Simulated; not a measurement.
# CoHgSb3: a trial structure relaxed, part 4 of 4

Aim: relax CoHgSb3 from this start, cubic perovskite type (Pm-3m, No. 221), and see where it ends.

DFT PBE, scalar-relativistic, plane waves, PAW.

## (5) The same system, input altered

input.yaml reads:

```yaml
crystal:
  lattice:
    - [5.5349118346, 0.0, 0.0]
    - [0.0, 5.5349118346, 0.0]
    - [0.0, 0.0, 5.5349118346]
  atoms:
    - { symbol: Co, position: [0.0, 0.0, 0.0], spin: 2.55 }
    - { symbol: Hg, position: [0.5, 0.5, 0.5] }
    - { symbol: Sb, position: [0.0, 0.5, 0.5] }
    - { symbol: Sb, position: [0.5, 0.0, 0.5] }
    - { symbol: Sb, position: [0.5, 0.5, 0.0] }
basis:
  ecutwfc: 420
kpoints:
  mp_grid: { grid: [8, 8, 8] }
hamiltonian:
  xc: pbe
scf:
  occupations: { method: gaussian, width: 0.1 }
  NELM: 0.3
  max_iter: 80
output:
  forces: true
  eigenvalues: true
  stress: true
magnetization:
  spin_polarized: true
relax:
  adjacent_minimum: "off"
  f_tol: 0.01
  max_steps: 80
  cell: { stress_tol: 0.05 }
```

Command:

```bash
dft run input.yaml --threads 1 --pin off --max-ram 2560MiB --backend cpu --events-out ev --progress --plain --runs-dir out
```

The program printed:

```text
Error: YAML parse error: error: line 20 column 3: unknown field `NELM`, expected one of max_iter, algorithm, n_extra_bands, self_checks, convergence, lower_state_search, omitted_lower_state_checks, lower_solution_reach, mixing, occupations, eigensolver, initial_density, exx
  --> <input>:20:3
   |
18 | scf:
19 |   occupations: { method: gaussian, width: 0.1 }
20 |   NELM: 0.3
   |   ^ unknown field `NELM`, expected one of max_iter, algorithm, n_extra_bands, self_checks, convergence, lower_state_search, omitted_lower_state_checks, lower_solution_reach, mixing, occupations, eigensolver, initial_density, exx
21 |   max_iter: 80
22 | output:
   |
```

It took 0.02 s on 1 thread of Arm Neoverse V2, shared host; peak memory 0.021 GiB.

## (6) What went wrong

The run ended at the input check. Its message: «line 20 column 3: unknown field `NELM`, expected one of max_iter, algorithm, n_extra_bands, self_checks, convergence, ...»

In the input, scf.NELM is 0.3; scf.max_iter is 80. The input holds a keyword that this program doesn't have at that place; such names come from other codes or other sections.


## (7) Results

What follows sums up all 4 parts. Changes of volume or cell count from the first structure of part 1.

Formation energies count from the elements, computed with the same settings in runs not shown here.

```
                          quantity                                                                      value
                              cell  a = 5.521 Å, b = 5.521 Å, c = 5.521 Å, α = 90.00°, β = 90.00°, γ = 90.00°
                       space group                                                            Pm-3m (No. 221)
                            volume                                                              33.66 Å³/atom
                   gap on the mesh                                                               none (metal)
formation energy from the elements                                                             +1.408 eV/atom
                    largest moment                                                                    2.29 μB
```

What this shows: The space group stayed Pm-3m, and from the first guess the volume went from 22.50 to 33.66 Å³/atom. The formation energy of +1.41 eV/atom is positive, so the elements lie lower than this structure; another structure of the compound can lie lower. The runs treat Hg, Sb without spin-orbit coupling.
